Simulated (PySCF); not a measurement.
# C4H9Ga: NMR shifts at several levels of theory, part 2 of 2

PySCF 2.14.0. Atoms count from 0. The steps go on from the part before.

## (6) Shielding tensors: PBE0/cc-pVTZ

Job settings and geometry (Å):

```
{"job": {"kind": "nmr", "xc": "PBE0", "basis": "cc-pVTZ", "pop": true}, "charge": 0, "multiplicity": 1}
Ga     2.023370     0.459662     0.586583
C      0.213175    -0.328121     0.683269
C     -0.270845    -1.096594    -0.571024
C     -1.051257     0.165300    -0.982322
C     -0.968970     0.651213     0.476403
H      3.198064    -0.326689    -0.114073
H      2.305494     1.867389     1.241243
H      0.193802    -0.902701     1.629200
H     -0.955565    -1.918650    -0.303379
H      0.475909    -1.496656    -1.275931
H     -2.046963     0.037917    -1.433586
H     -0.452752     0.805783    -1.652380
H     -0.810805     1.727013     0.655842
H     -1.857558     0.340376     1.050607
```

Level: GIAO PBE0/cc-pVTZ NMR shielding, non-relativistic, gas phase.

The log of the run:

```text
coarse grid: 50384 points
cycle   1  E = -2082.2189040487  dE = -1.129e-01  |g| = 5.491e-01  |ddm| = 9.001e+00
cycle   2  E = -2082.1767224760  dE =  4.218e-02  |g| = 6.980e-01  |ddm| = 5.148e+00
cycle   3  E = -2082.2767890161  dE = -1.001e-01  |g| = 7.462e-02  |ddm| = 3.159e+00
cycle   4  E = -2082.2779526651  dE = -1.164e-03  |g| = 2.761e-02  |ddm| = 3.027e-01
cycle   5  E = -2082.2780951953  dE = -1.425e-04  |g| = 4.786e-03  |ddm| = 1.207e-01
cycle   6  E = -2082.2781002152  dE = -5.020e-06  |g| = 1.481e-03  |ddm| = 1.385e-02
final grid: 106472 points
cycle   7  E = -2082.2780943230  dE =  2.184e-07  |g| = 1.896e-03  |ddm| = 1.310e-02
cycle   8  E = -2082.2780937159  dE =  6.071e-07  |g| = 2.470e-03  |ddm| = 7.523e-03
cycle   9  E = -2082.2780951859  dE = -1.470e-06  |g| = 7.265e-05  |ddm| = 4.144e-03
cycle  10  E = -2082.2780951869  dE = -1.038e-09  |g| = 1.297e-05  |ddm| = 2.666e-04
cycle  11  E = -2082.2780951869  dE = -4.547e-11  |g| = 6.198e-06  |ddm| = 4.336e-05
converged SCF energy = -2082.2780951869

GIAO shielding tensors (ppm)
atom      isotropic    diamagn.    paramagn.     s11        s22        s33       span
  0 Ga    1210.872    2637.985   -1427.113    961.009   1204.602   1467.007    505.998
  1 C      153.624     233.216     -79.591    142.727    147.124    171.022     28.294
  2 C      157.327     240.792     -83.465    141.103    158.201    172.677     31.574
  3 C      159.395     242.257     -82.862    146.151    165.959    166.074     19.923
  4 C      157.413     240.793     -83.380    141.197    158.293    172.750     31.553
  5 H       24.690      28.030      -3.340     19.446     21.280     33.343     13.898
  6 H       24.700      28.034      -3.334     19.466     21.277     33.357     13.890
  7 H       29.808      27.958       1.849     26.583     27.810     35.030      8.447
  8 H       28.683      29.330      -0.648     26.150     26.541     33.358      7.207
  9 H       29.056      29.521      -0.465     25.186     27.041     34.941      9.755
 10 H       29.445      29.059       0.385     25.735     26.228     36.371     10.636
 11 H       29.571      29.867      -0.295     27.552     27.562     33.599      6.047
 12 H       29.058      29.538      -0.480     25.192     27.050     34.932      9.740
 13 H       28.685      29.334      -0.649     26.137     26.550     33.368      7.232
```

It took 45 s on 1 thread of Arm Neoverse V1, shared host; peak memory 1.1 GiB.

In short: δ C1 33.7, C2 29.9, C3 27.9, Ga0 591, H5 6.60, H8 2.61 ppm (means over like atoms).

## (7) Shielding tensors: PBE0/aug-cc-pVDZ

The job, as its differences from that of step 6:

```diff
@@ -1,2 +1,2 @@
-{"job": {"kind": "nmr", "xc": "PBE0", "basis": "cc-pVTZ", "pop": true}, "charge": 0, "multiplicity": 1}
+{"job": {"kind": "nmr", "xc": "PBE0", "basis": "aug-cc-pVDZ", "pop": true}, "charge": 0, "multiplicity": 1}
 Ga     2.023370     0.459662     0.586583
```

With the program's defaults for keys left out, this is: GIAO PBE0/aug-cc-pVDZ NMR shielding, non-relativistic, gas phase.

The log of the run:

```text
coarse grid: 50384 points
cycle   1  E = -2082.1299715254  dE = -9.246e-02  |g| = 4.020e-01  |ddm| = 1.068e+01
cycle   2  E = -2082.0994997046  dE =  3.047e-02  |g| = 5.270e-01  |ddm| = 3.927e+00
cycle   3  E = -2082.1736727376  dE = -7.417e-02  |g| = 5.629e-02  |ddm| = 1.933e+00
cycle   4  E = -2082.1744467927  dE = -7.741e-04  |g| = 1.476e-02  |ddm| = 3.305e-01
cycle   5  E = -2082.1744919681  dE = -4.518e-05  |g| = 5.747e-03  |ddm| = 7.417e-02
cycle   6  E = -2082.1745002445  dE = -8.276e-06  |g| = 1.207e-03  |ddm| = 1.795e-02
final grid: 106472 points
cycle   7  E = -2082.1745133382  dE =  2.755e-08  |g| = 1.394e-03  |ddm| = 1.908e-02
cycle   8  E = -2082.1745130404  dE =  2.979e-07  |g| = 1.760e-03  |ddm| = 9.841e-03
cycle   9  E = -2082.1745138231  dE = -7.827e-07  |g| = 9.576e-05  |ddm| = 4.862e-03
cycle  10  E = -2082.1745138252  dE = -2.113e-09  |g| = 1.682e-05  |ddm| = 5.391e-04
cycle  11  E = -2082.1745138253  dE = -8.913e-11  |g| = 5.322e-06  |ddm| = 7.485e-05
converged SCF energy = -2082.1745138253

GIAO shielding tensors (ppm)
atom      isotropic    diamagn.    paramagn.     s11        s22        s33       span
  0 Ga    1301.531    2639.373   -1337.843   1042.572   1294.275   1567.745    525.174
  1 C      160.323     219.548     -59.225    150.687    155.280    175.002     24.315
  2 C      165.943     205.208     -39.265    149.320    165.677    182.831     33.511
  3 C      167.677     207.954     -40.277    154.017    172.957    176.057     22.040
  4 C      166.026     205.173     -39.147    149.383    165.784    182.912     33.529
  5 H       24.519      27.404      -2.885     19.172     21.135     33.249     14.077
  6 H       24.529      27.401      -2.872     19.191     21.132     33.263     14.072
  7 H       29.751      29.487       0.264     26.563     27.774     34.917      8.354
  8 H       28.750      27.957       0.793     26.211     26.701     33.340      7.129
  9 H       29.078      28.688       0.390     25.274     27.067     34.893      9.619
 10 H       29.464      29.524      -0.059     25.832     26.259     36.302     10.470
 11 H       29.635      27.712       1.923     27.616     27.675     33.613      5.997
 12 H       29.081      28.700       0.380     25.280     27.077     34.885      9.605
 13 H       28.753      27.967       0.786     26.197     26.710     33.351      7.154
```

Wall time 27 s (1 thread of Arm Neoverse V1, shared host); peak memory 0.97 GiB.

Key values: δ C1 34.8, C2 29.1, C3 27.4, Ga0 573, H5 6.87, H8 2.64 ppm (means over like atoms).

## (8) Nuclear shieldings: PBE0/pcSseg-0

The job, as its differences from that of step 7:

```diff
@@ -1,2 +1,2 @@
-{"job": {"kind": "nmr", "xc": "PBE0", "basis": "aug-cc-pVDZ", "pop": true}, "charge": 0, "multiplicity": 1}
+{"job": {"kind": "nmr", "xc": "PBE0", "basis": "pcSseg-0", "pop": true}, "charge": 0, "multiplicity": 1}
 Ga     2.023370     0.459662     0.586583
```

With the program's defaults for keys left out, this is: GIAO PBE0/pcSseg-0 NMR shielding, non-relativistic, gas phase.

The log of the run:

```text
coarse grid: 50384 points
cycle   1  E = -2079.5851563277  dE = -6.028e-01  |g| = 2.927e-01  |ddm| = 3.640e+00
cycle   2  E = -2079.5822330211  dE =  2.923e-03  |g| = 3.080e-01  |ddm| = 7.801e-01
cycle   3  E = -2079.6069043678  dE = -2.467e-02  |g| = 4.095e-02  |ddm| = 4.484e-01
cycle   4  E = -2079.6073346048  dE = -4.302e-04  |g| = 1.116e-02  |ddm| = 7.766e-02
cycle   5  E = -2079.6073627100  dE = -2.811e-05  |g| = 3.902e-03  |ddm| = 2.112e-02
cycle   6  E = -2079.6073664979  dE = -3.788e-06  |g| = 4.624e-04  |ddm| = 5.158e-03
final grid: 106472 points
cycle   7  E = -2079.6073405901  dE = -4.588e-08  |g| = 4.251e-04  |ddm| = 2.866e-03
cycle   8  E = -2079.6073405825  dE =  7.639e-09  |g| = 4.600e-04  |ddm| = 1.260e-03
cycle   9  E = -2079.6073406354  dE = -5.292e-08  |g| = 3.361e-05  |ddm| = 5.984e-04
cycle  10  E = -2079.6073406357  dE = -2.865e-10  |g| = 2.919e-06  |ddm| = 7.576e-05
converged SCF energy = -2079.6073406357

GIAO shielding tensors (ppm)
atom      isotropic    diamagn.    paramagn.     s11        s22        s33       span
  0 Ga    1227.056    2627.117   -1400.061    920.150   1183.169   1577.847    657.697
  1 C      161.698     242.342     -80.644    151.932    152.989    180.173     28.241
  2 C      163.852     244.670     -80.818    144.619    164.377    182.560     37.941
  3 C      165.567     247.901     -82.334    149.706    171.973    175.022     25.316
  4 C      163.933     244.678     -80.745    144.644    164.504    182.651     38.007
  5 H       25.395      27.942      -2.547     19.747     22.308     34.130     14.382
  6 H       25.401      27.951      -2.550     19.759     22.303     34.140     14.381
  7 H       31.592      30.465       1.127     28.093     28.906     37.777      9.684
  8 H       30.071      30.833      -0.762     26.606     27.941     35.667      9.061
  9 H       30.800      29.413       1.387     26.369     28.464     37.567     11.197
 10 H       31.069      30.785       0.284     26.944     27.393     38.869     11.925
 11 H       31.123      29.193       1.930     28.433     29.346     35.591      7.158
 12 H       30.804      29.419       1.385     26.369     28.483     37.561     11.191
 13 H       30.073      30.836      -0.763     26.589     27.950     35.678      9.089
```

Wall time 6.5 s (1 thread of Arm Neoverse V1, shared host); peak memory 0.57 GiB.

Key values: δ C1 31.8, C2 29.6, C3 28.0, Ga0 687, H5 7.43, H8 2.76 ppm (means over like atoms).

## (9) Side by side: NMR shifts

Shifts (ppm) of some atoms, chosen among heavy atoms and hydrogens apart, means over like atoms, with basis size and wall time:

| run | C1 | C2 | C3 | H5 | H8 | H7 | Ga0 | functions | time |
| --- | --- | --- | --- | --- | --- | --- | --- | --- | --- |
| PBE0/6-31G* | 34.2 | 28.9 | 27.7 | 7.24 | 2.54 | 1.35 | 556 | 106 | 10 s |
| PBE0/def2-SVP | 30.9 | 26.6 | 25.4 | 6.71 | 2.31 | 1.23 | 574 | 133 | 12 s |
| PBE0/def2-TZVP | 34.3 | 29.9 | 27.9 | 6.72 | 2.61 | 1.47 | 625 | 226 | 29 s |
| PBE0/cc-pVDZ | 35.8 | 30.1 | 28.6 | 6.78 | 2.50 | 1.47 | 566 | 128 | 14 s |
| PBE0/cc-pVTZ | 33.7 | 29.9 | 27.9 | 6.60 | 2.61 | 1.48 | 591 | 289 | 45 s |
| PBE0/aug-cc-pVDZ | 34.8 | 29.1 | 27.4 | 6.87 | 2.64 | 1.64 | 573 | 209 | 27 s |
| PBE0/pcSseg-0 | 31.8 | 29.6 | 28.0 | 7.43 | 2.76 | 1.24 | 687 | 79 | 6.5 s |

## (10) Outcome

What follows sums up all 2 parts.

```
                                                             quantity                                   value
13C shifts against TMS (PBE0/6-31G*, means over atoms taken as alike)                    34.2, 28.9, 27.7 ppm
 1H shifts against TMS (PBE0/6-31G*, means over atoms taken as alike)  7.24, 2.54, 2.24, 1.81, 1.69, 1.35 ppm
                              71Ga shifts against GaH4- (PBE0/6-31G*)                                 556 ppm
                                            range of the shift of Ga0                          556 to 687 ppm
```

In words: Single values in the summary come from the first sound run of each kind (PBE0/6-31G*), which need not be the best level. At PBE0/6-31G*: The largest span, 450 ppm, is at Ga0, where the paramagnetic term is -1317 ppm. In ppm, Ga0 moves most: its shift spreads over 131 ppm, from 556 (PBE0/6-31G*) to 687 (PBE0/pcSseg-0). Spin-orbit coupling is left out, which matters for shieldings and couplings at and beside the heavy atoms.
